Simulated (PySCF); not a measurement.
# RbB⁺ at other levels of theory

What do other methods print for RbB⁺?

Method: method and basis as typed in the scripts; program: PySCF 2.14.0.

4 further runs of the same task are left out: 2 for a known fault of the program, 2 that didn't finish.

## (1) Starting geometry

RbB⁺: 2 atoms, charge 1, spin multiplicity 2.

Bond lengths: Rb1–B2 3.421 Å.

## (2) The base run

Input file input.py:

```python
from pyscf import gto, dft
from pyscf.geomopt.geometric_solver import optimize

mol = gto.M(
    atom='Rb 0 0 0; B 0 0 3.421',
    basis='3-21g',
    charge=1,
    spin=1,
    verbose=3,
)
mf = dft.UKS(mol, xc='b3lyp5')
mf.kernel()
g = mf.nuc_grad_method()
g.grid_response = True
mol_eq = optimize(g.as_scanner(), maxsteps=30)
print('optimised geometry (angstrom)')
print(mol_eq.tostring('raw'))
print('orbital energies (hartree):', [e[max(0, n-3):n+3].round(4) for e, n in zip(mf.mo_energy, mol.nelec)])
```

Run with:

```console
> OMP_NUM_THREADS=1 python input.py
```

The log of the run:

```text
converged SCF energy = -2950.70840854352  <S^2> = 0.75030792  2S+1 = 2.0003079
input.py

Current date and time:

#|     Arguments passed to driver run_optimizer():      |#
logIni                    <dir>
maxiter                   30
----------------------------------------------------------
Custom engine selected.
Bonds will be generated from interatomic distances less than 1.20 times sum of covalent radii
6 internal coordinates being used (instead of 6 Cartesians)
Internal coordinate system (atoms numbered from 1):
Distance 1-2
Translation-X 1-2
Translation-Y 1-2
Translation-Z 1-2
Rotation-A 1-2
Rotation-B 1-2
Rotation-C 1-2
> ===== Optimization Info: ====
> Job type: Energy minimization
> Maximum number of optimization cycles: 30
> Initial / maximum trust radius (Angstrom): 0.100 / 0.300
> Convergence Criteria:
> Will converge when all 5 criteria are reached:
>  |Delta-E| < 1.00e-06
>  RMS-Grad  < 3.00e-04
>  Max-Grad  < 4.50e-04
>  RMS-Disp  < 1.20e-03
>  Max-Disp  < 1.80e-03
> === End Optimization Info ===

Geometry optimization cycle 1
Cartesian coordinates (Angstrom)
 Atom        New coordinates             dX        dY        dZ
  Rb   0.000000   0.000000   0.000000    0.000000  0.000000  0.000000
   B   0.000000   0.000000   3.421000    0.000000  0.000000 -0.000000

WARN: Mole.unit (angstrom) is changed to Bohr

converged SCF energy = -2950.70840854353  <S^2> = 0.75030792  2S+1 = 2.0003079
--------------- UKS_Scanner gradients ---------------
         x                y                z
0 Rb     0.0000000000     0.0000000000     0.0034141826
1 B    -0.0000000000    -0.0000000000    -0.0034141826
----------------------------------------------
cycle 1: E = -2950.70840854  dE = -2950.71  norm(grad) = 0.00482838
Step    0 : Gradient = 3.414e-03/3.414e-03 (rms/max) Energy = -2950.7084085435
Hessian Eigenvalues: 1.43596e-02 5.00000e-02 5.00000e-02 ... 5.00000e-02 5.00000e-02 5.00000e-02

Geometry optimization cycle 2
Cartesian coordinates (Angstrom)
 Atom        New coordinates             dX        dY        dZ
  Rb  -0.000000  -0.000000  -0.062909   -0.000000 -0.000000 -0.062909
   B   0.000000   0.000000   3.483909    0.000000  0.000000  0.062909
converged SCF energy = -2950.70898112698  <S^2> = 0.75030794  2S+1 = 2.0003079
--------------- UKS_Scanner gradients ---------------
         x                y                z
0 Rb     0.0000000000     0.0000000000     0.0015124302
1 B    -0.0000000000    -0.0000000000    -0.0015124302
----------------------------------------------
cycle 2: E = -2950.70898113  dE = -0.000572583  norm(grad) = 0.0021389
Step    1 : Displace = 6.291e-02/6.291e-02 (rms/max) Trust = 1.000e-01 (=) Grad = 1.512e-03/1.512e-03 (rms/max) E (change) = -2950.7089811270 (-5.726e-04) Quality = 1.411
Hessian Eigenvalues: 7.99852e-03 5.00000e-02 5.00000e-02 ... 5.00000e-02 5.00000e-02 5.00000e-02

Geometry optimization cycle 3
Cartesian coordinates (Angstrom)
 Atom        New coordinates             dX        dY        dZ
  Rb  -0.000000  -0.000000  -0.112940   -0.000000 -0.000000 -0.050031
   B   0.000000   0.000000   3.533940    0.000000  0.000000  0.050031
converged SCF energy = -2950.70915876504  <S^2> = 0.75030891  2S+1 = 2.0003089
--------------- UKS_Scanner gradients ---------------
         x                y                z
0 Rb    -0.0000000000    -0.0000000000     0.0004195073
1 B     0.0000000000     0.0000000000    -0.0004195073
----------------------------------------------
cycle 3: E = -2950.70915877  dE = -0.000177638  norm(grad) = 0.000593273
Step    2 : Displace = 5.003e-02/5.003e-02 (rms/max) Trust = 1.414e-01 (+) Grad = 4.195e-04/4.195e-04 (rms/max) E (change) = -2950.7091587650 (-1.776e-04) Quality = 1.242
Hessian Eigenvalues: 5.77995e-03 5.00000e-02 5.00000e-02 ... 5.00000e-02 5.00000e-02 5.00000e-02

Geometry optimization cycle 4
Cartesian coordinates (Angstrom)
 Atom        New coordinates             dX        dY        dZ
  Rb  -0.000000  -0.000000  -0.132144    0.000000  0.000000 -0.019204
   B   0.000000   0.000000   3.553144   -0.000000 -0.000000  0.019204
converged SCF energy = -2950.7091765003  <S^2> = 0.75030934  2S+1 = 2.0003093
--------------- UKS_Scanner gradients ---------------
         x                y                z
0 Rb     0.0000000000     0.0000000000     0.0000752882
1 B    -0.0000000000    -0.0000000000    -0.0000752882
----------------------------------------------
cycle 4: E = -2950.7091765  dE = -1.77353e-05  norm(grad) = 0.000106474
Step    3 : Displace = 1.920e-02/1.920e-02 (rms/max) Trust = 2.000e-01 (+) Grad = 7.529e-05/7.529e-05 (rms/max) E (change) = -2950.7091765003 (-1.774e-05) Quality = 1.165
Hessian Eigenvalues: 4.74263e-03 5.00000e-02 5.00000e-02 ... 5.00000e-02 5.00000e-02 5.00000e-02

Geometry optimization cycle 5
Cartesian coordinates (Angstrom)
 Atom        New coordinates             dX        dY        dZ
  Rb  -0.000000  -0.000000  -0.136344   -0.000000 -0.000000 -0.004200
   B   0.000000   0.000000   3.557344    0.000000  0.000000  0.004200
converged SCF energy = -2950.70917713407  <S^2> = 0.75030944  2S+1 = 2.0003094
--------------- UKS_Scanner gradients ---------------
         x                y                z
0 Rb     0.0000000000     0.0000000000     0.0000047902
1 B    -0.0000000000    -0.0000000000    -0.0000047902
----------------------------------------------
cycle 5: E = -2950.70917713  dE = -6.33773e-07  norm(grad) = 6.77437e-06
Step    4 : Displace = 4.200e-03/4.200e-03 (rms/max) Trust = 2.828e-01 (+) Grad = 4.790e-06/4.790e-06 (rms/max) E (change) = -2950.7091771341 (-6.338e-07) Quality = 1.061
Hessian Eigenvalues: 4.44088e-03 5.00000e-02 5.00000e-02 ... 5.00000e-02 5.00000e-02 5.00000e-02

Geometry optimization cycle 6
Cartesian coordinates (Angstrom)
 Atom        New coordinates             dX        dY        dZ
  Rb  -0.000000  -0.000000  -0.136630   -0.000000 -0.000000 -0.000285
   B   0.000000   0.000000   3.557630    0.000000  0.000000  0.000285
converged SCF energy = -2950.70917713673  <S^2> = 0.75030943  2S+1 = 2.0003094
--------------- UKS_Scanner gradients ---------------
         x                y                z
0 Rb     0.0000000000     0.0000000000     0.0000000953
1 B    -0.0000000000    -0.0000000000    -0.0000000953
----------------------------------------------
cycle 6: E = -2950.70917714  dE = -2.65891e-09  norm(grad) = 1.34714e-07
Step    5 : Displace = 2.854e-04/2.854e-04 (rms/max) Trust = 3.000e-01 (+) Grad = 9.526e-08/9.526e-08 (rms/max) E (change) = -2950.7091771367 (-2.659e-09) Quality = 1.029
Hessian Eigenvalues: 4.44088e-03 5.00000e-02 5.00000e-02 ... 5.00000e-02 5.00000e-02 5.00000e-02
Converged! =D

    #| If this code has benefited your research, please support us by citing: |#
    #| Wang, L.-P.; Song, C.C. (2016) "Geometry optimization made simple with |#
    #| translation and rotation coordinates", J. Chem, Phys. 144, 214108.     |#
    #|                                     |#
optimised geometry (angstrom)
Rb         -0.00000000       -0.00000000       -0.13662961
B           0.00000000        0.00000000        3.55762961
orbital energies (hartree): [array([-0.8207, -0.5493, -0.3449, -0.246 , -0.246 , -0.1837]), array([-0.8219, -0.8201, -0.5076, -0.2326, -0.2326, -0.218 ])]
```

Wall time 18 s (1 thread of Arm Neoverse N1, shared host); peak memory 0.24 GiB.

Base result: at the starting geometry E(SCF) = -2950.708409 Eh, ⟨S²⟩ = 0.750, optimised bond 3.694 Å in 6 steps (a long, weak bond or none); the optimisation lowers the energy by 0.021 eV.

No relativity is included for the heavy element.

The steps of the relaxation:

| step | energy from step 1 (hartree) |
| --- | --- |
| 1 | 0.000000 |
| 2 | -0.000573 |
| 3 | -0.000750 |
| 4 | -0.000768 |
| 5 | -0.000769 |
| 6 | -0.000769 |

The bond:

| bond | before (Å) | after (Å) | change (Å) |
| --- | --- | --- | --- |
| Rb1–B2 | 3.421 | 3.694 | +0.273 |

## (3) Wb97

Variant 1 changes functional: b3lyp5 → wb97.

input.py: that of step 2 with these lines changed.

```diff
@@ -10,3 +10,3 @@
 )
-mf = dft.UKS(mol, xc='b3lyp5')
+mf = dft.UKS(mol, xc='wb97')
 mf.kernel()
```

Run with:

```console
> OMP_NUM_THREADS=1 python input.py
```

The log of the run:

```text
converged SCF energy = -2951.00684625207  <S^2> = 0.75052794  2S+1 = 2.0005279
input.py

Current date and time:

#|     Arguments passed to driver run_optimizer():      |#
logIni                    <dir>
maxiter                   30
----------------------------------------------------------
Custom engine selected.
Bonds will be generated from interatomic distances less than 1.20 times sum of covalent radii
6 internal coordinates being used (instead of 6 Cartesians)
Internal coordinate system (atoms numbered from 1):
Distance 1-2
Translation-X 1-2
Translation-Y 1-2
Translation-Z 1-2
Rotation-A 1-2
Rotation-B 1-2
Rotation-C 1-2
> ===== Optimization Info: ====
> Job type: Energy minimization
> Maximum number of optimization cycles: 30
> Initial / maximum trust radius (Angstrom): 0.100 / 0.300
> Convergence Criteria:
> Will converge when all 5 criteria are reached:
>  |Delta-E| < 1.00e-06
>  RMS-Grad  < 3.00e-04
>  Max-Grad  < 4.50e-04
>  RMS-Disp  < 1.20e-03
>  Max-Disp  < 1.80e-03
> === End Optimization Info ===

Geometry optimization cycle 1
Cartesian coordinates (Angstrom)
 Atom        New coordinates             dX        dY        dZ
  Rb   0.000000   0.000000   0.000000    0.000000  0.000000  0.000000
   B   0.000000   0.000000   3.421000    0.000000  0.000000 -0.000000

WARN: Mole.unit (angstrom) is changed to Bohr

converged SCF energy = -2951.00684625208  <S^2> = 0.75052792  2S+1 = 2.0005278
--------------- UKS_Scanner gradients ---------------
         x                y                z
0 Rb     0.0000000000    -0.0000000000     0.0020152902
1 B    -0.0000000000     0.0000000000    -0.0020152902
----------------------------------------------
cycle 1: E = -2951.00684625  dE = -2951.01  norm(grad) = 0.00285005
Step    0 : Gradient = 2.015e-03/2.015e-03 (rms/max) Energy = -2951.0068462521
Hessian Eigenvalues: 1.43596e-02 5.00000e-02 5.00000e-02 ... 5.00000e-02 5.00000e-02 5.00000e-02

Geometry optimization cycle 2
Cartesian coordinates (Angstrom)
 Atom        New coordinates             dX        dY        dZ
  Rb  -0.000000   0.000000  -0.037134   -0.000000  0.000000 -0.037134
   B   0.000000  -0.000000   3.458134    0.000000 -0.000000  0.037134
converged SCF energy = -2951.00703984129  <S^2> = 0.75052047  2S+1 = 2.0005204
--------------- UKS_Scanner gradients ---------------
         x                y                z
0 Rb     0.0000000000     0.0000000000     0.0008257825
1 B    -0.0000000000    -0.0000000000    -0.0008257825
----------------------------------------------
cycle 2: E = -2951.00703984  dE = -0.000193589  norm(grad) = 0.00116783
Step    1 : Displace = 3.713e-02/3.713e-02 (rms/max) Trust = 1.000e-01 (=) Grad = 8.258e-04/8.258e-04 (rms/max) E (change) = -2951.0070398413 (-1.936e-04) Quality = 1.369
Hessian Eigenvalues: 8.47563e-03 5.00000e-02 5.00000e-02 ... 5.00000e-02 5.00000e-02 5.00000e-02

Geometry optimization cycle 3
Cartesian coordinates (Angstrom)
 Atom        New coordinates             dX        dY        dZ
  Rb  -0.000000  -0.000000  -0.062912   -0.000000 -0.000000 -0.025779
   B   0.000000   0.000000   3.483912    0.000000  0.000000  0.025779
converged SCF energy = -2951.00708863252  <S^2> = 0.75051576  2S+1 = 2.0005157
--------------- UKS_Scanner gradients ---------------
         x                y                z
0 Rb     0.0000000000     0.0000000000     0.0001767013
1 B    -0.0000000000    -0.0000000000    -0.0001767013
----------------------------------------------
cycle 3: E = -2951.00708863  dE = -4.87912e-05  norm(grad) = 0.000249893
Step    2 : Displace = 2.578e-02/2.578e-02 (rms/max) Trust = 1.414e-01 (+) Grad = 1.767e-04/1.767e-04 (rms/max) E (change) = -2951.0070886325 (-4.879e-05) Quality = 1.213
Hessian Eigenvalues: 6.66201e-03 5.00000e-02 5.00000e-02 ... 5.00000e-02 5.00000e-02 5.00000e-02

Geometry optimization cycle 4
Cartesian coordinates (Angstrom)
 Atom        New coordinates             dX        dY        dZ
  Rb  -0.000000  -0.000000  -0.069930   -0.000000 -0.000000 -0.007018
   B   0.000000   0.000000   3.490930    0.000000  0.000000  0.007018
converged SCF energy = -2951.00709102936  <S^2> = 0.7505145  2S+1 = 2.0005144
--------------- UKS_Scanner gradients ---------------
         x                y                z
0 Rb    -0.0000000000     0.0000000000     0.0000053381
1 B     0.0000000000    -0.0000000000    -0.0000053381
----------------------------------------------
cycle 4: E = -2951.00709103  dE = -2.39683e-06  norm(grad) = 7.54927e-06
Step    3 : Displace = 7.018e-03/7.018e-03 (rms/max) Trust = 2.000e-01 (+) Grad = 5.338e-06/5.338e-06 (rms/max) E (change) = -2951.0070910294 (-2.397e-06) Quality = 1.023
Hessian Eigenvalues: 6.46075e-03 5.00000e-02 5.00000e-02 ... 5.00000e-02 5.00000e-02 5.00000e-02

Geometry optimization cycle 5
Cartesian coordinates (Angstrom)
 Atom        New coordinates             dX        dY        dZ
  Rb  -0.000000  -0.000000  -0.070149    0.000000 -0.000000 -0.000219
   B   0.000000   0.000000   3.491149   -0.000000  0.000000  0.000219
converged SCF energy = -2951.00709103163  <S^2> = 0.75051446  2S+1 = 2.0005144
--------------- UKS_Scanner gradients ---------------
         x                y                z
0 Rb    -0.0000000000    -0.0000000000     0.0000001177
1 B     0.0000000000     0.0000000000    -0.0000001177
----------------------------------------------
cycle 5: E = -2951.00709103  dE = -2.2751e-09  norm(grad) = 1.66408e-07
Step    4 : Displace = 2.186e-04/2.186e-04 (rms/max) Trust = 2.828e-01 (+) Grad = 1.177e-07/1.177e-07 (rms/max) E (change) = -2951.0070910316 (-2.275e-09) Quality = 1.032
Hessian Eigenvalues: 6.46075e-03 5.00000e-02 5.00000e-02 ... 5.00000e-02 5.00000e-02 5.00000e-02
Converged! =D

    #| If this code has benefited your research, please support us by citing: |#
    #| Wang, L.-P.; Song, C.C. (2016) "Geometry optimization made simple with |#
    #| translation and rotation coordinates", J. Chem, Phys. 144, 214108.     |#
    #|                                     |#
optimised geometry (angstrom)
Rb         -0.00000000       -0.00000000       -0.07014895
B           0.00000000        0.00000000        3.49114895
orbital energies (hartree): [array([-0.9426, -0.6691, -0.4473, -0.1379, -0.1379, -0.1199]), array([-0.9434, -0.9421, -0.6203, -0.1349, -0.1287, -0.1287])]
```

It took 20 s on 1 thread of Arm Neoverse N1, shared host.

Outcome: at the starting geometry E(SCF) = -2951.006846 Eh, ⟨S²⟩ = 0.751, optimised bond 3.561 Å in 5 steps (a long, weak bond or none); the optimisation lowers the energy by 0.007 eV.

The steps of the relaxation:

| step | energy from step 1 (hartree) |
| --- | --- |
| 1 | 0.000000 |
| 2 | -0.000194 |
| 3 | -0.000242 |
| 4 | -0.000245 |
| 5 | -0.000245 |

The bond:

| bond | before (Å) | after (Å) | change (Å) |
| --- | --- | --- | --- |
| Rb1–B2 | 3.421 | 3.561 | +0.140 |

(Part 1 of 2 ends here.)
